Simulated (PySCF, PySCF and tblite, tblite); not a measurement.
# C₇H₁₄: conformers and averaged spectra, part 2 of 3

PySCF and tblite. Atoms count from 0.

### Step 9. Shieldings, conformer 2: PBE0/pcSseg-1 in chloroform

Job settings and geometry (Å):

```
{"job": {"xc": "PBE0", "basis": "pcSseg-1", "solvent": "chloroform", "kind": "nmr", "pop": false}, "charge": 0, "multiplicity": 1}
C      2.487195     0.583419     0.076856
C      1.229370    -0.166612     0.487219
C      0.319356    -0.547612    -0.683316
C     -0.393958     0.656258    -1.312690
C     -1.591700     0.933601    -0.387983
C     -1.893904    -0.408800     0.319152
C     -0.869556    -1.407844    -0.240889
H      2.253374     1.532317    -0.430407
H      3.097876    -0.017177    -0.616408
H      3.114561     0.824416     0.948213
H      0.661644     0.434961     1.219223
H      1.515606    -1.089906     1.020081
H      0.932411    -1.079316    -1.431853
H      0.258056     1.533246    -1.444137
H     -0.749714     0.375088    -2.317458
H     -2.457279     1.313975    -0.950866
H     -1.341570     1.711780     0.349776
H     -1.777619    -0.306377     1.409108
H     -2.926868    -0.747851     0.152114
H     -1.288073    -1.920969    -1.122332
H     -0.588130    -2.189653     0.481611
```

Output:

```text
coarse grid: 16288 points
cycle   1  E = -274.7069048247  dE =  5.573e-01  |g| = 4.275e-01  |ddm| = 3.833e+00
cycle   2  E = -274.6901898055  dE =  1.672e-02  |g| = 5.121e-01  |ddm| = 8.520e-01
cycle   3  E = -274.7589874838  dE = -6.880e-02  |g| = 3.879e-02  |ddm| = 4.854e-01
cycle   4  E = -274.7592397716  dE = -2.523e-04  |g| = 1.739e-02  |ddm| = 4.900e-02
cycle   5  E = -274.7593059098  dE = -6.614e-05  |g| = 5.133e-03  |ddm| = 1.752e-02
cycle   6  E = -274.7593122893  dE = -6.379e-06  |g| = 4.341e-04  |ddm| = 4.210e-03
final grid: 153664 points
cycle   7  E = -274.8051938485  dE = -5.770e-05  |g| = 9.702e-03  |ddm| = 3.708e-02
cycle   8  E = -274.8051816791  dE =  1.217e-05  |g| = 1.202e-02  |ddm| = 1.922e-02
cycle   9  E = -274.8052189154  dE = -3.724e-05  |g| = 6.166e-04  |ddm| = 1.069e-02
cycle  10  E = -274.8052189881  dE = -7.264e-08  |g| = 2.339e-04  |ddm| = 7.701e-04
cycle  11  E = -274.8052190008  dE = -1.274e-08  |g| = 5.001e-05  |ddm| = 2.112e-04
cycle  12  E = -274.8052190014  dE = -5.966e-10  |g| = 8.019e-06  |ddm| = 5.316e-05
converged SCF energy = -274.8052190014

GIAO shielding tensors (ppm)
atom      isotropic    diamagn.    paramagn.     s11        s22        s33       span
  0 C      170.463     245.579     -75.117    157.445    167.217    186.726     29.280
  1 C      157.315     247.613     -90.298    137.542    162.052    172.350     34.808
  2 C      140.580     247.306    -106.725    127.650    137.363    156.728     29.078
  3 C      155.012     247.941     -92.930    131.497    160.114    173.425     41.929
  4 C      161.834     247.284     -85.451    131.805    171.773    181.923     50.118
  5 C      161.055     247.385     -86.330    132.354    171.221    179.590     47.236
  6 C      148.273     247.516     -99.242    123.231    149.269    172.320     49.089
  7 H       30.260      29.784       0.476     25.061     30.205     35.514     10.453
  8 H       30.545      28.784       1.760     26.273     28.178     37.183     10.910
  9 H       30.212      27.712       2.501     25.442     27.256     37.938     12.496
 10 H       30.217      32.110      -1.893     24.893     31.954     33.804      8.911
 11 H       30.313      31.662      -1.349     24.282     30.449     36.207     11.925
 12 H       29.708      33.131      -3.423     25.483     27.981     35.660     10.177
 13 H       29.620      31.457      -1.838     24.700     28.722     35.437     10.737
 14 H       29.985      31.245      -1.260     24.749     27.594     37.612     12.863
 15 H       29.697      29.206       0.490     24.383     27.408     37.299     12.916
 16 H       29.721      30.489      -0.768     25.568     27.180     36.415     10.847
 17 H       29.720      30.385      -0.665     25.804     26.900     36.457     10.653
 18 H       29.712      29.084       0.628     24.521     27.284     37.329     12.808
 19 H       29.700      30.987      -1.287     24.633     27.414     37.052     12.419
 20 H       29.926      30.980      -1.054     25.718     27.767     36.292     10.574
```

Run time: 22 s. Hardware: 1 thread of Arm Neoverse V2, shared host; peak memory 1.1 GiB.

This run: HOMO -8.46 eV, LUMO 1.38 eV; dipole 0.04 D.

### Step 10. Single-point energy, conformer 2: B3LYP/def2-TZVP in chloroform

Changed since step 9:

```diff
@@ -1,2 +1,2 @@
-{"job": {"xc": "PBE0", "basis": "pcSseg-1", "solvent": "chloroform", "kind": "nmr", "pop": false}, "charge": 0, "multiplicity": 1}
+{"job": {"xc": "B3LYP", "basis": "def2-TZVP", "solvent": "chloroform", "kind": "sp"}, "charge": 0, "multiplicity": 1}
 C      2.487195     0.583419     0.076856
```

Output:

```text
coarse grid: 16288 points
cycle   1  E = -275.2142604063  dE =  4.848e-01  |g| = 5.351e-01  |ddm| = 3.120e+00
cycle   2  E = -275.1595939300  dE =  5.467e-02  |g| = 7.103e-01  |ddm| = 1.118e+00
cycle   3  E = -275.2920927992  dE = -1.325e-01  |g| = 5.897e-02  |ddm| = 7.350e-01
cycle   4  E = -275.2926913597  dE = -5.986e-04  |g| = 2.912e-02  |ddm| = 6.673e-02
cycle   5  E = -275.2928777289  dE = -1.864e-04  |g| = 8.004e-03  |ddm| = 2.475e-02
cycle   6  E = -275.2928929677  dE = -1.524e-05  |g| = 7.325e-04  |ddm| = 6.411e-03
cycle   7  E = -275.2928930709  dE = -1.032e-07  |g| = 3.622e-04  |ddm| = 9.067e-04
final grid: 153664 points
cycle   8  E = -275.2853549002  dE = -1.174e-04  |g| = 7.919e-03  |ddm| = 1.533e-01
cycle   9  E = -275.2853437746  dE =  1.113e-05  |g| = 1.028e-02  |ddm| = 1.670e-02
cycle  10  E = -275.2853707681  dE = -2.699e-05  |g| = 7.728e-04  |ddm| = 8.943e-03
cycle  11  E = -275.2853708895  dE = -1.214e-07  |g| = 3.007e-04  |ddm| = 1.032e-03
cycle  12  E = -275.2853709093  dE = -1.980e-08  |g| = 8.496e-05  |ddm| = 2.514e-04
cycle  13  E = -275.2853709110  dE = -1.708e-09  |g| = 1.002e-05  |ddm| = 7.463e-05
cycle  14  E = -275.2853709110  dE = -2.092e-11  |g| = 3.228e-06  |ddm| = 1.354e-05
converged SCF energy = -275.2853709110
```

It took 27 s on 1 thread of Arm Neoverse V2, shared host; peak memory 1.1 GiB.

In short: HOMO -8.21 eV, LUMO 0.84 eV; dipole 0.06 D.

### Step 11. Shieldings, conformer 3: PBE0/pcSseg-1 in chloroform

Job settings and geometry (Å):

```
{"job": {"xc": "PBE0", "basis": "pcSseg-1", "solvent": "chloroform", "kind": "nmr", "pop": false}, "charge": 0, "multiplicity": 1}
C      2.403328     0.529126     0.106275
C      1.645063    -0.772663    -0.113366
C      0.123264    -0.687627    -0.006723
C     -0.578069     0.161470    -1.075506
C     -1.976816     0.475319    -0.503671
C     -1.930395     0.047883     0.979812
C     -0.444733    -0.116000     1.292981
H      2.085399     1.317743    -0.593174
H      3.483707     0.381367    -0.041236
H      2.264782     0.917355     1.126983
H      2.004657    -1.522414     0.612571
H      1.900025    -1.178770    -1.108091
H     -0.265149    -1.719579    -0.099063
H     -0.014864     1.096208    -1.230824
H     -0.615367    -0.347515    -2.050893
H     -2.769339    -0.062881    -1.045779
H     -2.210322     1.546395    -0.603730
H     -2.437020     0.761096     1.647705
H     -2.438645    -0.921788     1.109534
H     -0.248753    -0.752346     2.170563
H      0.009205     0.869632     1.496289
```

Output:

```text
coarse grid: 16288 points
cycle   1  E = -274.7079876059  dE =  5.633e-01  |g| = 4.262e-01  |ddm| = 3.854e+00
cycle   2  E = -274.6933601690  dE =  1.463e-02  |g| = 5.029e-01  |ddm| = 8.467e-01
cycle   3  E = -274.7598917239  dE = -6.653e-02  |g| = 3.599e-02  |ddm| = 4.742e-01
cycle   4  E = -274.7601109407  dE = -2.192e-04  |g| = 1.605e-02  |ddm| = 4.548e-02
cycle   5  E = -274.7601659980  dE = -5.506e-05  |g| = 5.316e-03  |ddm| = 1.695e-02
cycle   6  E = -274.7601728310  dE = -6.833e-06  |g| = 2.931e-04  |ddm| = 4.463e-03
final grid: 153664 points
cycle   7  E = -274.8045599132  dE = -4.933e-05  |g| = 9.266e-03  |ddm| = 3.482e-02
cycle   8  E = -274.8045496363  dE =  1.028e-05  |g| = 1.132e-02  |ddm| = 1.827e-02
cycle   9  E = -274.8045827706  dE = -3.313e-05  |g| = 5.133e-04  |ddm| = 1.004e-02
cycle  10  E = -274.8045828203  dE = -4.971e-08  |g| = 2.111e-04  |ddm| = 6.235e-04
cycle  11  E = -274.8045828307  dE = -1.040e-08  |g| = 4.123e-05  |ddm| = 1.912e-04
cycle  12  E = -274.8045828311  dE = -4.065e-10  |g| = 3.985e-06  |ddm| = 4.732e-05
converged SCF energy = -274.8045828311

GIAO shielding tensors (ppm)
atom      isotropic    diamagn.    paramagn.     s11        s22        s33       span
  0 C      177.281     246.922     -69.640    171.209    174.624    186.011     14.802
  1 C      160.176     244.230     -84.055    150.274    159.291    170.963     20.689
  2 C      142.039     248.001    -105.962    121.319    146.022    158.776     37.457
  3 C      155.992     247.974     -91.983    125.902    167.522    174.552     48.649
  4 C      160.171     247.328     -87.158    130.854    172.348    177.310     46.457
  5 C      156.787     247.672     -90.884    130.556    165.876    173.930     43.374
  6 C      152.730     248.226     -95.495    128.309    160.602    169.280     40.972
  7 H       30.374      30.245       0.129     25.018     30.315     35.789     10.771
  8 H       30.440      27.246       3.194     25.720     27.412     38.189     12.470
  9 H       30.454      29.958       0.496     25.201     30.003     36.158     10.957
 10 H       29.693      30.098      -0.405     24.430     28.468     36.180     11.750
 11 H       29.774      30.239      -0.465     24.514     28.584     36.224     11.710
 12 H       29.613      33.256      -3.643     25.484     28.545     34.810      9.325
 13 H       29.879      32.137      -2.259     24.341     30.160     35.135     10.794
 14 H       29.970      31.242      -1.272     24.957     28.054     36.900     11.943
 15 H       29.622      29.282       0.341     24.481     27.394     36.992     12.512
 16 H       29.708      29.560       0.148     24.648     27.623     36.854     12.206
 17 H       29.613      29.090       0.523     24.882     27.023     36.935     12.053
 18 H       29.771      30.045      -0.274     24.840     27.521     36.952     12.112
 19 H       30.053      31.226      -1.173     25.154     27.992     37.013     11.859
 20 H       30.082      32.188      -2.106     24.889     30.283     35.073     10.184
```

Run time: 22 s. Hardware: 1 thread of Arm Neoverse V2, shared host; peak memory 1.1 GiB.

This run: HOMO -8.41 eV, LUMO 1.44 eV; dipole 0.12 D.

### Step 12. Single-point energy, conformer 3: B3LYP/def2-TZVP in chloroform

Changed since step 11:

```diff
@@ -1,2 +1,2 @@
-{"job": {"xc": "PBE0", "basis": "pcSseg-1", "solvent": "chloroform", "kind": "nmr", "pop": false}, "charge": 0, "multiplicity": 1}
+{"job": {"xc": "B3LYP", "basis": "def2-TZVP", "solvent": "chloroform", "kind": "sp"}, "charge": 0, "multiplicity": 1}
 C      2.403328     0.529126     0.106275
```

Output:

```text
coarse grid: 16288 points
cycle   1  E = -275.2160127880  dE =  4.908e-01  |g| = 5.339e-01  |ddm| = 3.118e+00
cycle   2  E = -275.1654141653  dE =  5.060e-02  |g| = 6.978e-01  |ddm| = 1.116e+00
cycle   3  E = -275.2937416686  dE = -1.283e-01  |g| = 5.434e-02  |ddm| = 7.146e-01
cycle   4  E = -275.2942563724  dE = -5.147e-04  |g| = 2.682e-02  |ddm| = 6.135e-02
cycle   5  E = -275.2944120568  dE = -1.557e-04  |g| = 8.190e-03  |ddm| = 2.319e-02
cycle   6  E = -275.2944280126  dE = -1.596e-05  |g| = 5.292e-04  |ddm| = 6.773e-03
cycle   7  E = -275.2944280761  dE = -6.346e-08  |g| = 1.971e-04  |ddm| = 7.846e-04
final grid: 153664 points
cycle   8  E = -275.2850643161  dE = -1.105e-04  |g| = 7.410e-03  |ddm| = 1.415e-01
cycle   9  E = -275.2850549307  dE =  9.385e-06  |g| = 9.513e-03  |ddm| = 1.542e-02
cycle  10  E = -275.2850780855  dE = -2.315e-05  |g| = 6.170e-04  |ddm| = 8.170e-03
cycle  11  E = -275.2850781592  dE = -7.373e-08  |g| = 2.773e-04  |ddm| = 7.724e-04
cycle  12  E = -275.2850781761  dE = -1.687e-08  |g| = 7.568e-05  |ddm| = 2.346e-04
cycle  13  E = -275.2850781775  dE = -1.363e-09  |g| = 7.502e-06  |ddm| = 7.320e-05
cycle  14  E = -275.2850781775  dE = -1.353e-11  |g| = 1.833e-06  |ddm| = 1.008e-05
converged SCF energy = -275.2850781775
```

Run time: 26 s. Hardware: 1 thread of Arm Neoverse V2, shared host; peak memory 1.1 GiB.

Key values: HOMO -8.15 eV, LUMO 0.88 eV; dipole 0.15 D.

### Step 13. Couplings, conformer 1: B3LYP/pcSseg-1+pcJ-1

Job settings and geometry (Å):

```
{"job": {"xc": "B3LYP", "basis": {"default": "pcSseg-1", "H": "pcJ-1"}, "nuclei": ["H", "F", "P", "Si", "B"], "kind": "j"}, "charge": 0, "multiplicity": 1}
C      2.670913     0.461640     0.180330
C      1.605251    -0.369441    -0.518329
C      0.238599    -0.318036     0.149025
C     -0.831401    -1.180563    -0.520019
C     -2.134801    -0.712250     0.126790
C     -1.929457     0.795502     0.398589
C     -0.427754     1.063376     0.174027
H      2.411429     1.531772     0.186865
H      3.648719     0.362587    -0.315150
H      2.796538     0.146945     1.229223
H      1.935941    -1.421146    -0.571295
H      1.498596    -0.034207    -1.566284
H      0.348014    -0.667482     1.194581
H     -0.838710    -0.964179    -1.603816
H     -0.650635    -2.261173    -0.406690
H     -2.286020    -1.250294     1.076741
H     -3.019078    -0.918887    -0.495075
H     -2.545264     1.416852    -0.269157
H     -2.234079     1.053626     1.424463
H      0.002501     1.735810     0.930844
H     -0.268223     1.546491    -0.806136
```

Output:

```text
coarse grid: 16288 points
cycle   1  E = -275.0410759801  dE =  4.814e-01  |g| = 5.139e-01  |ddm| = 3.381e+00
cycle   2  E = -274.9957860850  dE =  4.529e-02  |g| = 6.685e-01  |ddm| = 1.090e+00
cycle   3  E = -275.1151984780  dE = -1.194e-01  |g| = 5.070e-02  |ddm| = 6.686e-01
cycle   4  E = -275.1156390362  dE = -4.406e-04  |g| = 2.378e-02  |ddm| = 7.299e-02
cycle   5  E = -275.1157636400  dE = -1.246e-04  |g| = 7.046e-03  |ddm| = 2.409e-02
cycle   6  E = -275.1157755752  dE = -1.194e-05  |g| = 5.513e-04  |ddm| = 5.871e-03
cycle   7  E = -275.1157756374  dE = -6.222e-08  |g| = 2.325e-04  |ddm| = 7.109e-04
final grid: 153664 points
cycle   8  E = -275.1749601552  dE = -6.968e-05  |g| = 6.860e-03  |ddm| = 4.010e-02
cycle   9  E = -275.1749513360  dE =  8.819e-06  |g| = 9.029e-03  |ddm| = 1.387e-02
cycle  10  E = -275.1749723943  dE = -2.106e-05  |g| = 4.551e-04  |ddm| = 8.185e-03
cycle  11  E = -275.1749724255  dE = -3.126e-08  |g| = 2.794e-04  |ddm| = 6.794e-04
cycle  12  E = -275.1749724442  dE = -1.866e-08  |g| = 3.781e-05  |ddm| = 2.439e-04
cycle  13  E = -275.1749724445  dE = -3.430e-10  |g| = 5.754e-06  |ddm| = 4.552e-05
converged SCF energy = -275.1749724445

Indirect spin-spin couplings (Hz)
  i      j    bonds     total        FC       PSO       DSO        SD
  7 H    8 H    2    -14.302   -14.172     2.342    -2.471         -
  7 H    9 H    2    -13.761   -13.650     2.232    -2.343         -
  7 H   10 H    3     16.909    17.314     2.321    -2.725         -
  7 H   11 H    3      4.763     4.868     0.257    -0.362         -
  7 H   12 H    4     -0.364    -0.245     0.289    -0.408         -
  7 H   19 H    5      0.440     0.136    -1.736     2.040         -
  7 H   20 H    5      0.171     0.004    -1.057     1.224         -
  8 H    9 H    2    -14.309   -14.164     2.374    -2.518         -
  8 H   10 H    3      4.536     4.651     0.267    -0.382         -
  8 H   11 H    3      3.233     3.360     0.331    -0.458         -
  8 H   12 H    4     -0.532    -0.327     1.116    -1.321         -
  8 H   13 H    5     -0.196    -0.094     0.649    -0.751         -
  8 H   14 H    5     -0.198    -0.082     0.697    -0.813         -
  8 H   16 H    6      0.266     0.394     0.792    -0.921         -
  9 H   10 H    3      3.768     3.898     0.411    -0.541         -
  9 H   11 H    3     16.275    16.676     2.317    -2.718         -
 10 H   11 H    2    -14.816   -14.826     1.760    -1.750         -
 10 H   12 H    3      3.294     3.329     0.055    -0.091         -
 10 H   13 H    4     -0.320    -0.284    -0.078     0.043         -
 10 H   19 H    4     -0.840    -0.597     1.303    -1.547         -
 10 H   20 H    4     -0.395    -0.191     1.170    -1.373         -
 11 H   12 H    3     11.959    12.335     2.183    -2.559         -
 11 H   14 H    4     -0.316    -0.192     0.484    -0.608         -
 11 H   16 H    5     -0.162    -0.044     0.628    -0.747         -
 11 H   19 H    4     -0.366    -0.197     0.658    -0.827         -
 12 H   13 H    3     12.913    13.306     2.156    -2.548         -
 12 H   14 H    3      5.559     5.560    -0.125     0.124         -
 12 H   16 H    4     -0.529    -0.272     1.434    -1.691         -
 12 H   17 H    4     -0.854    -0.583     1.531    -1.802         -
 12 H   18 H    4     -0.253    -0.215    -0.218     0.180         -
 12 H   19 H    3      7.383     7.356    -0.312     0.339         -
 12 H   20 H    3     12.645    13.018     2.090    -2.463         -
 13 H   14 H    2    -13.260   -13.280     1.846    -1.826         -
 13 H   15 H    3     14.136    14.525     2.153    -2.542         -
 13 H   16 H    3      8.656     8.683    -0.139     0.111         -
 13 H   17 H    4     -0.345    -0.254     0.031    -0.123         -
 13 H   18 H    4     -0.865    -0.577     1.601    -1.889         -
 13 H   19 H    4     -0.528    -0.257     1.479    -1.751         -
 14 H   15 H    3      7.806     7.818    -0.143     0.131         -
 14 H   16 H    3      0.344     0.548     0.842    -1.047         -
 14 H   17 H    4     -0.932    -0.658     1.554    -1.827         -
 14 H   18 H    4      0.315     0.559     1.342    -1.586         -
 14 H   19 H    4      1.406     1.662     1.586    -1.842         -
 14 H   20 H    4     -0.628    -0.359     1.444    -1.713         -
 15 H   16 H    2    -14.445   -14.422     2.009    -2.032         -
 15 H   17 H    3      8.737     9.093     1.866    -2.222         -
 15 H   18 H    3     13.688    13.642    -0.500     0.547         -
 15 H   19 H    4     -0.406    -0.200     0.863    -1.069         -
 15 H   20 H    4     -0.804    -0.513     1.623    -1.914         -
 16 H   17 H    3     11.233    11.216    -0.282     0.299         -
 16 H   18 H    3      2.298     2.587     1.352    -1.641         -
 16 H   19 H    4     -0.755    -0.488     1.616    -1.883         -
 16 H   20 H    4     -0.421    -0.220     0.772    -0.973         -
 17 H   18 H    2    -15.239   -15.220     2.003    -2.022         -
 17 H   19 H    3      1.760     2.023     1.203    -1.466         -
 17 H   20 H    3     13.441    13.390    -0.545     0.596         -
 18 H   19 H    3     10.822    10.790    -0.364     0.395         -
 18 H   20 H    3      9.782    10.133     1.853    -2.203         -
 19 H   20 H    2    -14.013   -14.052     1.760    -1.720         -
```

It took 51 s on 1 thread of Arm Neoverse V2, shared host; peak memory 1.2 GiB.

Key values: HOMO -8.43 eV, LUMO 1.04 eV; dipole 0.06 D.

(Continued in part 3 of 3.)
